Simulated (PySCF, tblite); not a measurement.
# BrF₃H₂O, a complex of two parts: infrared bands, interaction energy, NMR shifts, core binding energies, electronic excitations and K edges, part 4 of 4

tblite 0.8.0 and PySCF 2.14.0. Atoms count from 0, parts from 1. Earlier steps stand in the parts before.

### Step 10. Counterpoise and decomposition: HF-D3(BJ)/pcseg-1

What the job is given:

```
{"job": {"kind": "inter", "xc": "HF", "basis": "pcseg-1", "disp": "d3bj", "scf": {"guess": "minao", "level_shift": 0.3}}, "charge": 0, "multiplicity": 1, "parts": [{"atoms": "0-3", "charge": 0, "multiplicity": 1}, {"atoms": "4-6", "charge": 0, "multiplicity": 1}]}
F      1.439441    -0.184368    -0.828983
Br     0.014041     0.529097     0.216361
F     -0.412127    -1.213598     0.208740
F     -1.555439     0.582084     1.239145
O      1.543206     2.397343    -0.458434
H      1.456197     2.420881    -1.416814
H      2.406084     2.020893    -0.254262
```

Level: HF-D3(BJ)/pcseg-1 interaction energy, counterpoise and uncorrected, gas phase.

Log:

```text
part 1, own basis, geometry of the cluster
final grid: 47888 points
cycle   1  E = -2869.8729815095  dE = -9.534e-01  |g| = 8.658e-01  |ddm| = 2.420e+00
cycle   2  E = -2870.0194548799  dE = -1.465e-01  |g| = 3.627e-01  |ddm| = 9.963e-01
cycle   3  E = -2870.0406548723  dE = -2.120e-02  |g| = 6.770e-02  |ddm| = 1.918e-01
cycle   4  E = -2870.0423408668  dE = -1.686e-03  |g| = 2.676e-02  |ddm| = 7.378e-02
cycle   5  E = -2870.0428105905  dE = -4.697e-04  |g| = 1.116e-02  |ddm| = 4.190e-02
cycle   6  E = -2870.0429229441  dE = -1.124e-04  |g| = 5.425e-03  |ddm| = 2.304e-02
cycle   7  E = -2870.0429516349  dE = -2.869e-05  |g| = 2.700e-03  |ddm| = 1.220e-02
cycle   8  E = -2870.0429596926  dE = -8.058e-06  |g| = 1.044e-03  |ddm| = 7.622e-03
cycle   9  E = -2870.0429610575  dE = -1.365e-06  |g| = 4.517e-04  |ddm| = 3.259e-03
cycle  10  E = -2870.0429612854  dE = -2.279e-07  |g| = 2.038e-04  |ddm| = 1.317e-03
cycle  11  E = -2870.0429613243  dE = -3.889e-08  |g| = 9.047e-05  |ddm| = 5.217e-04
cycle  12  E = -2870.0429613322  dE = -7.955e-09  |g| = 3.522e-05  |ddm| = 2.302e-04
cycle  13  E = -2870.0429613338  dE = -1.524e-09  |g| = 1.591e-05  |ddm| = 9.983e-05
cycle  14  E = -2870.0429613340  dE = -2.901e-10  |g| = 6.165e-06  |ddm| = 4.692e-05
level shift removed, Fock matrix diagonalised once more
converged SCF energy = -2870.0429613340

part 2, own basis, geometry of the cluster
final grid: 21952 points
cycle   1  E = -75.9647579794  dE = -1.503e-01  |g| = 4.238e-01  |ddm| = 1.266e+00
cycle   2  E = -75.9994737697  dE = -3.472e-02  |g| = 1.297e-01  |ddm| = 3.000e-01
cycle   3  E = -76.0028421807  dE = -3.368e-03  |g| = 2.868e-02  |ddm| = 7.943e-02
cycle   4  E = -76.0031266034  dE = -2.844e-04  |g| = 9.039e-03  |ddm| = 2.610e-02
cycle   5  E = -76.0031588169  dE = -3.221e-05  |g| = 1.930e-03  |ddm| = 9.423e-03
cycle   6  E = -76.0031605250  dE = -1.708e-06  |g| = 4.642e-04  |ddm| = 2.218e-03
cycle   7  E = -76.0031606641  dE = -1.391e-07  |g| = 1.431e-04  |ddm| = 6.997e-04
cycle   8  E = -76.0031606823  dE = -1.822e-08  |g| = 4.967e-05  |ddm| = 2.913e-04
cycle   9  E = -76.0031606848  dE = -2.501e-09  |g| = 1.646e-05  |ddm| = 1.226e-04
cycle  10  E = -76.0031606851  dE = -2.599e-10  |g| = 5.336e-06  |ddm| = 4.095e-05
level shift removed, Fock matrix diagonalised once more
converged SCF energy = -76.0031606851

part 1, own basis, relaxed alone
final grid: 47888 points
cycle   1  E = -2869.8133628625  dE = -1.262e+00  |g| = 8.628e-01  |ddm| = 2.386e+00
cycle   2  E = -2869.9512797615  dE = -1.379e-01  |g| = 4.095e-01  |ddm| = 1.086e+00
cycle   3  E = -2869.9781720263  dE = -2.689e-02  |g| = 7.016e-02  |ddm| = 2.000e-01
cycle   4  E = -2869.9799436539  dE = -1.772e-03  |g| = 2.397e-02  |ddm| = 6.298e-02
cycle   5  E = -2869.9803579509  dE = -4.143e-04  |g| = 1.044e-02  |ddm| = 3.633e-02
cycle   6  E = -2869.9804708506  dE = -1.129e-04  |g| = 5.334e-03  |ddm| = 1.960e-02
cycle   7  E = -2869.9805106391  dE = -3.979e-05  |g| = 2.395e-03  |ddm| = 1.359e-02
cycle   8  E = -2869.9805183158  dE = -7.677e-06  |g| = 1.002e-03  |ddm| = 6.418e-03
cycle   9  E = -2869.9805195663  dE = -1.251e-06  |g| = 4.786e-04  |ddm| = 2.640e-03
cycle  10  E = -2869.9805197872  dE = -2.209e-07  |g| = 1.695e-04  |ddm| = 1.135e-03
cycle  11  E = -2869.9805198167  dE = -2.945e-08  |g| = 5.862e-05  |ddm| = 4.075e-04
cycle  12  E = -2869.9805198205  dE = -3.800e-09  |g| = 2.345e-05  |ddm| = 1.462e-04
cycle  13  E = -2869.9805198212  dE = -7.572e-10  |g| = 1.192e-05  |ddm| = 6.381e-05
level shift removed, Fock matrix diagonalised once more
converged SCF energy = -2869.9805198212

part 2, own basis, relaxed alone
final grid: 21952 points
cycle   1  E = -75.9649938171  dE = -1.425e-01  |g| = 4.242e-01  |ddm| = 1.268e+00
cycle   2  E = -75.9997762980  dE = -3.478e-02  |g| = 1.292e-01  |ddm| = 3.002e-01
cycle   3  E = -76.0031256066  dE = -3.349e-03  |g| = 2.872e-02  |ddm| = 7.923e-02
cycle   4  E = -76.0034099716  dE = -2.844e-04  |g| = 9.019e-03  |ddm| = 2.612e-02
cycle   5  E = -76.0034420471  dE = -3.208e-05  |g| = 1.928e-03  |ddm| = 9.403e-03
cycle   6  E = -76.0034437694  dE = -1.722e-06  |g| = 4.737e-04  |ddm| = 2.229e-03
cycle   7  E = -76.0034439192  dE = -1.499e-07  |g| = 1.503e-04  |ddm| = 7.307e-04
cycle   8  E = -76.0034439398  dE = -2.058e-08  |g| = 5.201e-05  |ddm| = 3.130e-04
cycle   9  E = -76.0034439426  dE = -2.734e-09  |g| = 1.723e-05  |ddm| = 1.289e-04
cycle  10  E = -76.0034439428  dE = -2.803e-10  |g| = 5.540e-06  |ddm| = 4.286e-05
level shift removed, Fock matrix diagonalised once more
converged SCF energy = -76.0034439428

cluster
final grid: 8032 points
cycle   1  E = -2945.8607718813  dE = -1.020e+00  |g| = 9.294e-01  |ddm| = 2.783e+00
cycle   2  E = -2946.0302023177  dE = -1.694e-01  |g| = 3.742e-01  |ddm| = 1.024e+00
cycle   3  E = -2946.0548702923  dE = -2.467e-02  |g| = 7.221e-02  |ddm| = 2.158e-01
cycle   4  E = -2946.0572522857  dE = -2.382e-03  |g| = 2.982e-02  |ddm| = 8.721e-02
cycle   5  E = -2946.0578364831  dE = -5.842e-04  |g| = 1.229e-02  |ddm| = 4.672e-02
cycle   6  E = -2946.0579706751  dE = -1.342e-04  |g| = 6.115e-03  |ddm| = 2.460e-02
cycle   7  E = -2946.0580060248  dE = -3.535e-05  |g| = 2.830e-03  |ddm| = 1.375e-02
cycle   8  E = -2946.0580148942  dE = -8.869e-06  |g| = 1.151e-03  |ddm| = 7.903e-03
cycle   9  E = -2946.0580163925  dE = -1.498e-06  |g| = 5.175e-04  |ddm| = 3.308e-03
cycle  10  E = -2946.0580166888  dE = -2.963e-07  |g| = 2.498e-04  |ddm| = 1.529e-03
cycle  11  E = -2946.0580167520  dE = -6.318e-08  |g| = 1.076e-04  |ddm| = 7.021e-04
cycle  12  E = -2946.0580167644  dE = -1.242e-08  |g| = 4.399e-05  |ddm| = 3.104e-04
cycle  13  E = -2946.0580167667  dE = -2.287e-09  |g| = 1.935e-05  |ddm| = 1.348e-04
cycle  14  E = -2946.0580167672  dE = -4.720e-10  |g| = 8.900e-06  |ddm| = 5.679e-05
level shift removed, Fock matrix diagonalised once more
converged SCF energy = -2946.0580167672

part 1 in the basis of the cluster
final grid: 8032 points
cycle   1  E = -2870.0441960271  dE = -1.224e-03  |g| = 1.734e-02  |ddm| = 7.022e-02
cycle   2  E = -2870.0443423121  dE = -1.463e-04  |g| = 6.669e-03  |ddm| = 2.217e-02
cycle   3  E = -2870.0443713291  dE = -2.902e-05  |g| = 2.179e-03  |ddm| = 9.828e-03
cycle   4  E = -2870.0443749958  dE = -3.667e-06  |g| = 9.072e-04  |ddm| = 3.332e-03
cycle   5  E = -2870.0443755248  dE = -5.290e-07  |g| = 3.388e-04  |ddm| = 1.233e-03
cycle   6  E = -2870.0443756418  dE = -1.170e-07  |g| = 1.393e-04  |ddm| = 7.256e-04
cycle   7  E = -2870.0443756659  dE = -2.411e-08  |g| = 6.221e-05  |ddm| = 3.601e-04
cycle   8  E = -2870.0443756707  dE = -4.854e-09  |g| = 3.022e-05  |ddm| = 1.723e-04
cycle   9  E = -2870.0443756719  dE = -1.125e-09  |g| = 1.500e-05  |ddm| = 8.533e-05
cycle  10  E = -2870.0443756720  dE = -1.746e-10  |g| = 6.983e-06  |ddm| = 3.974e-05
level shift removed, Fock matrix diagonalised once more
converged SCF energy = -2870.0443756720

part 2 in the basis of the cluster
final grid: 8032 points
cycle   1  E = -76.0046173525  dE = -1.454e-03  |g| = 1.977e-02  |ddm| = 5.934e-02
cycle   2  E = -76.0048017878  dE = -1.844e-04  |g| = 7.541e-03  |ddm| = 2.090e-02
cycle   3  E = -76.0048382642  dE = -3.648e-05  |g| = 2.399e-03  |ddm| = 1.111e-02
cycle   4  E = -76.0048427680  dE = -4.504e-06  |g| = 8.123e-04  |ddm| = 4.431e-03
cycle   5  E = -76.0048432558  dE = -4.877e-07  |g| = 2.669e-04  |ddm| = 1.451e-03
cycle   6  E = -76.0048433187  dE = -6.297e-08  |g| = 8.561e-05  |ddm| = 5.605e-04
cycle   7  E = -76.0048433255  dE = -6.739e-09  |g| = 3.096e-05  |ddm| = 1.834e-04
cycle   8  E = -76.0048433264  dE = -9.045e-10  |g| = 1.057e-05  |ddm| = 6.821e-05
level shift removed, Fock matrix diagonalised once more
converged SCF energy = -76.0048433264

Interaction energy (kcal/mol)
  counterpoise      -10.488
  uncorrected       -12.422
  dispersion part    -4.967
  deformation       -40.384
  binding           -50.872

Decomposition of the uncorrected value (kcal/mol)
  electrostatic     -22.726
  Pauli              23.428
  orbital            -8.157
  dispersion         -4.967

Charge of each part in the cluster: -0.046 0.046
```

Wall time 4 s (1 thread of Arm Neoverse V1, shared host); peak memory 0.55 GiB.

In short: -10.49 kcal/mol with counterpoise, basis-set superposition error 1.93.

### Step 11. Side by side

Energies in kcal/mol, with wall time:

```
                  run  counterpoise  BSSE  electrostatic  Pauli  orbital  dispersion  time
PBE0-D3(BJ)/def2-TZVP         -8.92  1.16         -22.41  24.93   -11.72       -0.88  24 s
 PBE-D3(BJ)/def2-TZVP         -8.98  1.42         -22.47  26.74   -13.68       -0.99  27 s
    HF-D3(BJ)/pcseg-1        -10.49  1.93         -22.73  23.43    -8.16       -4.97   4 s
```

### Step 12. Summary of results

The summary covers parts 1 to 4.

| quantity | value |
| --- | --- |
| strongest single infrared mode (GFN2-xTB) | 492 cm⁻¹ |
| interaction energy, counterpoise (PBE0-D3(BJ)/def2-TZVP) | -8.92 kcal/mol |
| superposition error | 1.16 kcal/mol |
| $^{1}$H shifts against TMS (PBE0/pcSseg-1) | 2.51, 2.49 ppm |
| $^{19}$F shifts against CFCl3 (PBE0/pcSseg-1) | 98.5, 72.0, 65.3 ppm |
| $^{79}$Br shifts against HBr (PBE0/pcSseg-1) | 3143 ppm |
| $^{17}$O shifts against H2O (PBE0/pcSseg-1) | 57.4 ppm |
| F1s binding energies, SCAN/pcX-2 (standing for 1 of 3 atoms) | F0 690.90 eV |
| O1s binding energies, SCAN/pcX-2 | O4 540.76 eV |
| lowest singlet (B3LYP/def2-SVPD) | 3.70 eV (335 nm), f = 0.000 |
| brightest single state of those computed | state 5, 5.50 eV, f = 0.032 |
| lowest triplet | 2.93 eV |
| O K edge | first line 531.35 eV, strongest 533.94 eV (f = 0.044) |
| F K edge | first line 679.29 eV, strongest 679.29 eV (f = 0.049) |
| range of the interaction energy over the runs of this table | -10.49 to -8.92 kcal/mol |

What this shows: A part relaxed alone ended on a saddle, so binding energies and changes on binding are left out. At its xTB geometry the search ends with the contact Br1···O4 (inside the van der Waals sum, 2.51 Å); 4 starts can't prove it the lowest minimum. No mode is imaginary at GFN2-xTB; the softest lies at 60 cm⁻¹. Of the attraction, electrostatic 64 %, orbital 33 %, dispersion 3 %; Pauli repulsion takes back 24.93 kcal/mol. The geometry is that of tight binding, not a minimum at this level, so the binding values are rough. Absolute edge energies from this method are off by several eV; spacings are better. The interaction energy runs from -10.49 (HF-D3(BJ)/pcseg-1) to -8.92 kcal/mol (PBE0-D3(BJ)/def2-TZVP). Spin-orbit coupling is left out, which matters for shieldings and couplings at and beside the heavy atoms.
